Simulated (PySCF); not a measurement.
# CHBClF₃O₂: core binding energies at several levels of theory, part 3 of 4

PySCF 2.14.0. Atoms count from 0.

### 7 Core holes by ΔSCF: HF, X2C

The job: settings as JSON, then the geometry in Å.

```
{"job": {"kind": "xps", "xc": "HF"}, "charge": 0, "multiplicity": 1}
O      1.330100    -0.493414    -0.545961
B      1.026844     0.185229     0.567814
Cl     2.250547     0.785582     1.682011
O     -0.278412     0.452441     0.899893
C     -1.340665     0.036702     0.179202
F     -1.385191    -1.288423     0.092439
F     -2.440959     0.452343     0.780592
F     -1.323261     0.531074    -1.052571
H      2.274901    -0.621968    -0.676911
```

With the program's defaults for keys left out, this is: delta-SCF UKS HF, pcX-2 on the ionised atom, pcseg-1 elsewhere, spin-free X2C.

What it wrote:

```text
ground state, core basis on atom 0 (O), 152 functions
  cycle   1  E = -972.10823109  |g| = 1.09e+00
  cycle   2  E = -972.29339488  |g| = 5.91e-01
  cycle   3  E = -972.35058736  |g| = 7.31e-02
  cycle   4  E = -972.35206427  |g| = 2.33e-02
  cycle   5  E = -972.35223092  |g| = 5.55e-03
  cycle   6  E = -972.35224113  |g| = 2.14e-03
  cycle   7  E = -972.35224259  |g| = 5.13e-04
  cycle   8  E = -972.35224270  |g| = 1.25e-04
  E(ground) = -972.35224270 Eh
hole in O 1s of atom 0
  cycle   1  E = -951.71466318  |g| = 2.20e+00
  cycle   2  E = -952.24956735  |g| = 1.10e+00
  cycle   3  E = -952.50130637  |g| = 9.87e-02
  cycle   4  E = -952.50406479  |g| = 2.29e-02
  cycle   5  E = -952.50437558  |g| = 1.32e-02
  cycle   6  E = -952.50452046  |g| = 4.76e-03
  cycle   7  E = -952.50454505  |g| = 1.41e-03
  cycle   8  E = -952.50454712  |g| = 5.80e-04
  cycle   9  E = -952.50454740  |g| = 1.95e-04
  E(ion) = -952.50454740 Eh   <S^2> = 0.7667   hole on atom = 1.000   binding energy = 540.083 eV
ground state, core basis on atom 1 (B), 152 functions
  cycle   1  E = -972.32607951  |g| = 4.70e-02
  cycle   2  E = -972.32641167  |g| = 2.25e-02
  cycle   3  E = -972.32649819  |g| = 4.63e-03
  cycle   4  E = -972.32650319  |g| = 7.85e-04
  cycle   5  E = -972.32650342  |g| = 3.13e-04
  E(ground) = -972.32650342 Eh
hole in B 1s of atom 1
  cycle   1  E = -964.57464219  |g| = 1.16e+00
  cycle   2  E = -964.80876013  |g| = 5.84e-01
  cycle   3  E = -964.93978670  |g| = 1.56e-01
  cycle   4  E = -964.95042758  |g| = 2.81e-02
  cycle   5  E = -964.95105468  |g| = 1.48e-02
  cycle   6  E = -964.95136854  |g| = 8.49e-03
  cycle   7  E = -964.95154188  |g| = 4.20e-03
  cycle   8  E = -964.95159256  |g| = 2.18e-03
  cycle   9  E = -964.95160450  |g| = 1.12e-03
  cycle  10  E = -964.95160814  |g| = 5.28e-04
  cycle  11  E = -964.95160894  |g| = 2.96e-04
  E(ion) = -964.95160894 Eh   <S^2> = 0.7810   hole on atom = 1.000   binding energy = 200.681 eV
ground state, core basis on atom 2 (Cl), 163 functions
  cycle   1  E = -972.50626916  |g| = 1.16e-01
  cycle   2  E = -972.50647534  |g| = 1.06e-02
  cycle   3  E = -972.50648670  |g| = 3.62e-03
  cycle   4  E = -972.50648905  |g| = 1.12e-03
  cycle   5  E = -972.50648945  |g| = 3.60e-04
  E(ground) = -972.50648945 Eh
hole in Cl 1s of atom 2
  cycle   1  E = -867.27639095  |g| = 5.42e+00
  cycle   2  E = -868.37181053  |g| = 1.13e+00
  cycle   3  E = -868.47620898  |g| = 1.03e-01
  cycle   4  E = -868.47806018  |g| = 2.39e-02
  cycle   5  E = -868.47825425  |g| = 6.31e-03
  cycle   6  E = -868.47827323  |g| = 1.84e-03
  cycle   7  E = -868.47827626  |g| = 7.18e-04
  cycle   8  E = -868.47827687  |g| = 2.54e-04
  E(ion) = -868.47827687 Eh   <S^2> = 0.7526   hole on atom = 1.000   binding energy = 2830.752 eV
hole in Cl 2p of atom 2
  cycle   1  E = -964.45662430  |g| = 1.63e+00
  cycle   2  E = -964.85068908  |g| = 5.41e-01
  cycle   3  E = -964.89133026  |g| = 3.65e-02
  cycle   4  E = -964.89188109  |g| = 1.86e-02
  cycle   5  E = -964.89204365  |g| = 6.44e-03
  cycle   6  E = -964.89208967  |g| = 2.59e-03
  cycle   7  E = -964.89209952  |g| = 1.02e-03
  cycle   8  E = -964.89210111  |g| = 3.89e-04
  E(ion) = -964.89210111 Eh   <S^2> = 0.7580   hole on atom = 1.001   binding energy = 207.198 eV
  2p3/2 = 206.642 eV   2p1/2 = 208.248 eV
ground state, core basis on atom 3 (O), 152 functions
  cycle   1  E = -972.35668167  |g| = 4.20e-02
  cycle   2  E = -972.35687138  |g| = 7.30e-03
  cycle   3  E = -972.35688239  |g| = 3.83e-03
  cycle   4  E = -972.35688503  |g| = 7.08e-04
  cycle   5  E = -972.35688523  |g| = 2.43e-04
  E(ground) = -972.35688523 Eh
hole in O 1s of atom 3
  cycle   1  E = -951.70160677  |g| = 2.20e+00
  cycle   2  E = -952.22410025  |g| = 1.12e+00
  cycle   3  E = -952.49136216  |g| = 1.17e-01
  cycle   4  E = -952.49506812  |g| = 3.28e-02
  cycle   5  E = -952.49550677  |g| = 1.38e-02
  cycle   6  E = -952.49567094  |g| = 5.06e-03
  cycle   7  E = -952.49569722  |g| = 1.55e-03
  cycle   8  E = -952.49569986  |g| = 5.21e-04
  cycle   9  E = -952.49570015  |g| = 2.27e-04
  E(ion) = -952.49570015 Eh   <S^2> = 0.7662   hole on atom = 1.000   binding energy = 540.450 eV
ground state, core basis on atom 4 (C), 152 functions
  cycle   1  E = -972.33978811  |g| = 6.29e-02
  cycle   2  E = -972.34023563  |g| = 3.10e-02
  cycle   3  E = -972.34038947  |g| = 5.12e-03
  cycle   4  E = -972.34039484  |g| = 9.27e-04
  cycle   5  E = -972.34039509  |g| = 4.35e-04
  E(ground) = -972.34039509 Eh
hole in C 1s of atom 4
  cycle   1  E = -960.75235714  |g| = 1.48e+00
  cycle   2  E = -961.00581537  |g| = 9.33e-01
  cycle   3  E = -961.24646240  |g| = 1.99e-01
  cycle   4  E = -961.26035979  |g| = 4.34e-02
  cycle   5  E = -961.26171174  |g| = 2.29e-02
  cycle   6  E = -961.26257141  |g| = 1.44e-02
  cycle   7  E = -961.26312894  |g| = 7.83e-03
  cycle   8  E = -961.26329123  |g| = 3.09e-03
  cycle   9  E = -961.26331062  |g| = 6.98e-04
  cycle  10  E = -961.26331125  |g| = 3.42e-04
  E(ion) = -961.26331125 Eh   <S^2> = 0.8097   hole on atom = 1.000   binding energy = 301.423 eV
ground state, core basis on atom 5 (F), 152 functions
  cycle   1  E = -972.37673735  |g| = 4.18e-02
  cycle   2  E = -972.37685444  |g| = 1.05e-02
  cycle   3  E = -972.37686864  |g| = 5.07e-03
  cycle   4  E = -972.37687241  |g| = 6.58e-04
  cycle   5  E = -972.37687260  |g| = 2.15e-04
  E(ground) = -972.37687260 Eh
hole in F 1s of atom 5
  cycle   1  E = -945.99469062  |g| = 2.56e+00
  cycle   2  E = -946.64918034  |g| = 1.16e+00
  cycle   3  E = -946.86657813  |g| = 9.58e-02
  cycle   4  E = -946.86882837  |g| = 2.99e-02
  cycle   5  E = -946.86916865  |g| = 1.23e-02
  cycle   6  E = -946.86927226  |g| = 3.79e-03
  cycle   7  E = -946.86928371  |g| = 1.24e-03
  cycle   8  E = -946.86928522  |g| = 5.32e-04
  cycle   9  E = -946.86928556  |g| = 2.49e-04
  E(ion) = -946.86928556 Eh   <S^2> = 0.7614   hole on atom = 1.000   binding energy = 694.097 eV
```

It took 42 s on 1 thread of Arm Neoverse V1, shared host; peak memory 0.54 GiB.

Binding energies by hole, beside the orbital energy of the ground state; the difference holds orbital relaxation and, for a density functional, its self-interaction error:

```csv
hole,stands for,environment,ΔSCF (eV; 2p as the shell's mean),−ε (eV),⟨S²⟩
O1s on O0,O0,"oxygen bonded to B, H",540.08,561.6,0.767
B1s on B1,B1,"boron bonded to Cl, 2 O",200.68,210.9,0.781
Cl1s on Cl2,Cl2,chlorine bonded to B,2830.75,2863.5,0.753
Cl2p on Cl2,Cl2,chlorine bonded to B,207.18,219.0,0.758
O1s on O3,O3,"oxygen bonded to C, B",540.45,562.1,0.766
C1s on C4,C4,CF3 carbon,301.42,315.3,0.810
F1s on F5,"F5, F6, F7",fluorine of an OCF3 group,694.10,717.9,0.761
```

Each hole run stands for the others of its class of like atoms.

With the spin-orbit splitting: Cl2 2p3/2 206.64, 2p1/2 208.25 eV. The table gives each 2p level as the mean over the whole 2p shell (two parts 2p3/2, one part 2p1/2), which differs a little from the single hole in the log.

### 8 Core-electron binding energies: SCAN, X2C

The job, as its differences from that of step 7:

```diff
@@ -1,2 +1,2 @@
-{"job": {"kind": "xps", "xc": "HF"}, "charge": 0, "multiplicity": 1}
+{"job": {"kind": "xps", "basis": "pcX-1"}, "charge": 0, "multiplicity": 1}
 O      1.330100    -0.493414    -0.545961
```

Level: delta-SCF UKS SCAN, pcX-1 on the ionised atom, pcseg-1 elsewhere, spin-free X2C.

What it wrote:

```text
ground state, core basis on atom 0 (O), 131 functions
  cycle   1  E = -975.09074149  |g| = 1.16e+00
  cycle   2  E = -974.68914823  |g| = 1.93e+00
  cycle   3  E = -975.31201636  |g| = 1.71e-01
  cycle   4  E = -975.31682351  |g| = 8.87e-02
  cycle   5  E = -975.31816501  |g| = 1.63e-02
  cycle   6  E = -975.31821560  |g| = 5.53e-03
  cycle   7  E = -975.31822044  |g| = 3.53e-03
  cycle   8  E = -975.31822621  |g| = 7.34e-04
  cycle   9  E = -975.31822599  |g| = 1.84e-04
  E(ground) = -975.32054409 Eh
hole in O 1s of atom 0
  cycle   1  E = -954.66146943  |g| = 2.21e+00
  cycle   2  E = -954.10277399  |g| = 2.18e+00
  cycle   3  E = -955.33428643  |g| = 5.05e-01
  cycle   4  E = -955.39248308  |g| = 3.37e-01
  cycle   5  E = -955.44829191  |g| = 6.16e-02
  cycle   6  E = -955.44938614  |g| = 3.05e-02
  cycle   7  E = -955.44976697  |g| = 9.71e-03
  cycle   8  E = -955.44980934  |g| = 2.84e-03
  cycle   9  E = -955.44981323  |g| = 1.25e-03
  cycle  10  E = -955.44981331  |g| = 5.42e-04
  cycle  11  E = -955.44981345  |g| = 2.09e-04
  E(ion) = -955.45339712 Eh   <S^2> = 0.7605   hole on atom = 1.000   binding energy = 540.613 eV
ground state, core basis on atom 1 (B), 131 functions
  cycle   1  E = -975.31502452  |g| = 3.19e-02
  cycle   2  E = -975.31482511  |g| = 4.12e-02
  cycle   3  E = -975.31513552  |g| = 9.28e-03
  cycle   4  E = -975.31514901  |g| = 3.60e-03
  cycle   5  E = -975.31515067  |g| = 4.61e-04
  E(ground) = -975.32179573 Eh
hole in B 1s of atom 1
  cycle   1  E = -967.58130076  |g| = 1.18e+00
  cycle   2  E = -965.85809690  |g| = 2.08e+00
  cycle   3  E = -967.84149276  |g| = 5.64e-01
  cycle   4  E = -967.93881010  |g| = 2.88e-01
  cycle   5  E = -967.96191529  |g| = 1.37e-01
  cycle   6  E = -967.96846102  |g| = 4.14e-02
  cycle   7  E = -967.96904311  |g| = 1.98e-02
  cycle   8  E = -967.96920379  |g| = 8.85e-03
  cycle   9  E = -967.96923362  |g| = 5.28e-03
  cycle  10  E = -967.96924936  |g| = 1.88e-03
  cycle  11  E = -967.96925230  |g| = 1.32e-03
  cycle  12  E = -967.96925457  |g| = 4.37e-04
  E(ion) = -967.97370591 Eh   <S^2> = 0.7780   hole on atom = 1.000   binding energy = 199.952 eV
ground state, core basis on atom 2 (Cl), 143 functions
  cycle   1  E = -975.49861304  |g| = 3.12e-01
  cycle   2  E = -975.49874211  |g| = 2.63e-02
  cycle   3  E = -975.49870832  |g| = 1.95e-02
  cycle   4  E = -975.49879074  |g| = 9.37e-03
  cycle   5  E = -975.49880649  |g| = 1.77e-03
  cycle   6  E = -975.49880707  |g| = 3.25e-04
  E(ground) = -975.48798505 Eh
hole in Cl 1s of atom 2
  cycle   1  E = -870.27686229  |g| = 5.47e+00
  cycle   2  E = -870.93608877  |g| = 2.05e+00
  cycle   3  E = -871.31507623  |g| = 7.09e-01
  cycle   4  E = -871.43546005  |g| = 4.23e-01
  cycle   5  E = -871.49868184  |g| = 1.11e-01
  cycle   6  E = -871.50262406  |g| = 4.57e-02
  cycle   7  E = -871.50320065  |g| = 2.41e-02
  cycle   8  E = -871.50339551  |g| = 6.43e-03
  cycle   9  E = -871.50341286  |g| = 1.51e-03
  cycle  10  E = -871.50341193  |g| = 6.17e-04
  cycle  11  E = -871.50341118  |g| = 1.61e-04
  E(ion) = -871.50206480 Eh   <S^2> = 0.7521   hole on atom = 1.000   binding energy = 2829.601 eV
hole in Cl 2p of atom 2
  cycle   1  E = -967.41127337  |g| = 1.70e+00
  cycle   2  E = -967.54192232  |g| = 1.15e+00
  cycle   3  E = -967.81359528  |g| = 3.29e-01
  cycle   4  E = -967.84628270  |g| = 1.66e-01
  cycle   5  E = -967.85589392  |g| = 3.72e-02
  cycle   6  E = -967.85631881  |g| = 1.91e-02
  cycle   7  E = -967.85644538  |g| = 5.41e-03
  cycle   8  E = -967.85645587  |g| = 1.50e-03
  cycle   9  E = -967.85645514  |g| = 6.77e-04
  cycle  10  E = -967.85645637  |g| = 1.46e-04
  E(ion) = -967.85540598 Eh   <S^2> = 0.7513   hole on atom = 1.001   binding energy = 207.693 eV
  2p3/2 = 207.095 eV   2p1/2 = 208.738 eV
ground state, core basis on atom 3 (O), 131 functions
  cycle   1  E = -975.32022313  |g| = 2.20e-02
  cycle   2  E = -975.32022417  |g| = 8.27e-03
  cycle   3  E = -975.32021971  |g| = 1.06e-02
  cycle   4  E = -975.32023780  |g| = 1.41e-03
  cycle   5  E = -975.32023799  |g| = 3.70e-04
  E(ground) = -975.32267525 Eh
hole in O 1s of atom 3
  cycle   1  E = -954.64305794  |g| = 2.22e+00
  cycle   2  E = -953.97037838  |g| = 2.31e+00
  cycle   3  E = -955.29321034  |g| = 6.43e-01
  cycle   4  E = -955.39173844  |g| = 3.80e-01
  cycle   5  E = -955.43990012  |g| = 5.57e-02
  cycle   6  E = -955.44054138  |g| = 3.37e-02
  cycle   7  E = -955.44104385  |g| = 7.80e-03
  cycle   8  E = -955.44106468  |g| = 2.89e-03
  cycle   9  E = -955.44106739  |g| = 1.39e-03
  cycle  10  E = -955.44106793  |g| = 2.48e-04
  E(ion) = -955.44620936 Eh   <S^2> = 0.7608   hole on atom = 1.000   binding energy = 540.866 eV
ground state, core basis on atom 4 (C), 131 functions
  cycle   1  E = -975.31339798  |g| = 3.42e-02
  cycle   2  E = -975.31310865  |g| = 5.09e-02
  cycle   3  E = -975.31356236  |g| = 6.98e-03
  cycle   4  E = -975.31356788  |g| = 3.95e-03
  cycle   5  E = -975.31357189  |g| = 9.98e-04
  cycle   6  E = -975.31357018  |g| = 1.26e-04
  E(ground) = -975.31754254 Eh
hole in C 1s of atom 4
  cycle   1  E = -963.75226553  |g| = 1.50e+00
  cycle   2  E = -953.23124066  |g| = 4.27e+00
  cycle   3  E = -963.98646723  |g| = 7.47e-01
  cycle   4  E = -964.17468601  |g| = 5.39e-01
  cycle   5  E = -964.26290510  |g| = 1.23e-01
  cycle   6  E = -964.26799816  |g| = 3.78e-02
  cycle   7  E = -964.26836559  |g| = 2.20e-02
  cycle   8  E = -964.26855627  |g| = 4.07e-03
  cycle   9  E = -964.26856772  |g| = 1.67e-03
  cycle  10  E = -964.26856749  |g| = 1.65e-03
  cycle  11  E = -964.26857055  |g| = 4.99e-04
  E(ion) = -964.27583665 Eh   <S^2> = 0.7717   hole on atom = 1.000   binding energy = 300.460 eV
ground state, core basis on atom 5 (F), 131 functions
  cycle   1  E = -975.31549644  |g| = 4.67e-02
  cycle   2  E = -975.31526110  |g| = 5.32e-02
  cycle   3  E = -975.31575315  |g| = 1.17e-02
  cycle   4  E = -975.31577188  |g| = 4.82e-03
  cycle   5  E = -975.31577494  |g| = 1.28e-03
  cycle   6  E = -975.31577425  |g| = 1.94e-04
  E(ground) = -975.32236807 Eh
hole in F 1s of atom 5
  cycle   1  E = -948.91463670  |g| = 2.57e+00
  cycle   2  E = -947.12120463  |g| = 2.61e+00
  cycle   3  E = -949.27005470  |g| = 9.90e-01
  cycle   4  E = -949.74208214  |g| = 3.35e-01
  cycle   5  E = -949.76033925  |g| = 2.22e-01
  cycle   6  E = -949.77564256  |g| = 5.31e-02
  cycle   7  E = -949.77653676  |g| = 1.58e-02
  cycle   8  E = -949.77662096  |g| = 4.96e-03
  cycle   9  E = -949.77662905  |g| = 1.39e-03
  cycle  10  E = -949.77662917  |g| = 5.58e-04
  cycle  11  E = -949.77663028  |g| = 1.87e-04
  E(ion) = -949.79066282 Eh   <S^2> = 0.7566   hole on atom = 1.000   binding energy = 694.753 eV
```

Wall time 33 s (1 thread of Arm Neoverse V1, shared host); peak memory 0.54 GiB.

The holes in one table. −ε is the ground-state orbital energy:

```csv
hole,stands for,environment,ΔSCF (eV; 2p as the shell's mean),−ε (eV),⟨S²⟩
O1s on O0,O0,"oxygen bonded to B, H",540.61,518.1,0.761
B1s on B1,B1,"boron bonded to Cl, 2 O",199.95,183.5,0.778
Cl1s on Cl2,Cl2,chlorine bonded to B,2829.60,2764.3,0.752
Cl2p on Cl2,Cl2,chlorine bonded to B,207.64,194.1,0.751
O1s on O3,O3,"oxygen bonded to C, B",540.87,518.6,0.761
C1s on C4,C4,CF3 carbon,300.46,282.2,0.772
F1s on F5,"F5, F6, F7",fluorine of an OCF3 group,694.75,667.9,0.757
```

Each hole run stands for the others of its class of like atoms.

With the spin-orbit splitting: Cl2 2p3/2 207.10, 2p1/2 208.74 eV. The table gives each 2p level as the mean over the whole 2p shell (two parts 2p3/2, one part 2p1/2), which differs a little from the single hole in the log.

[end of part 3 of 4]
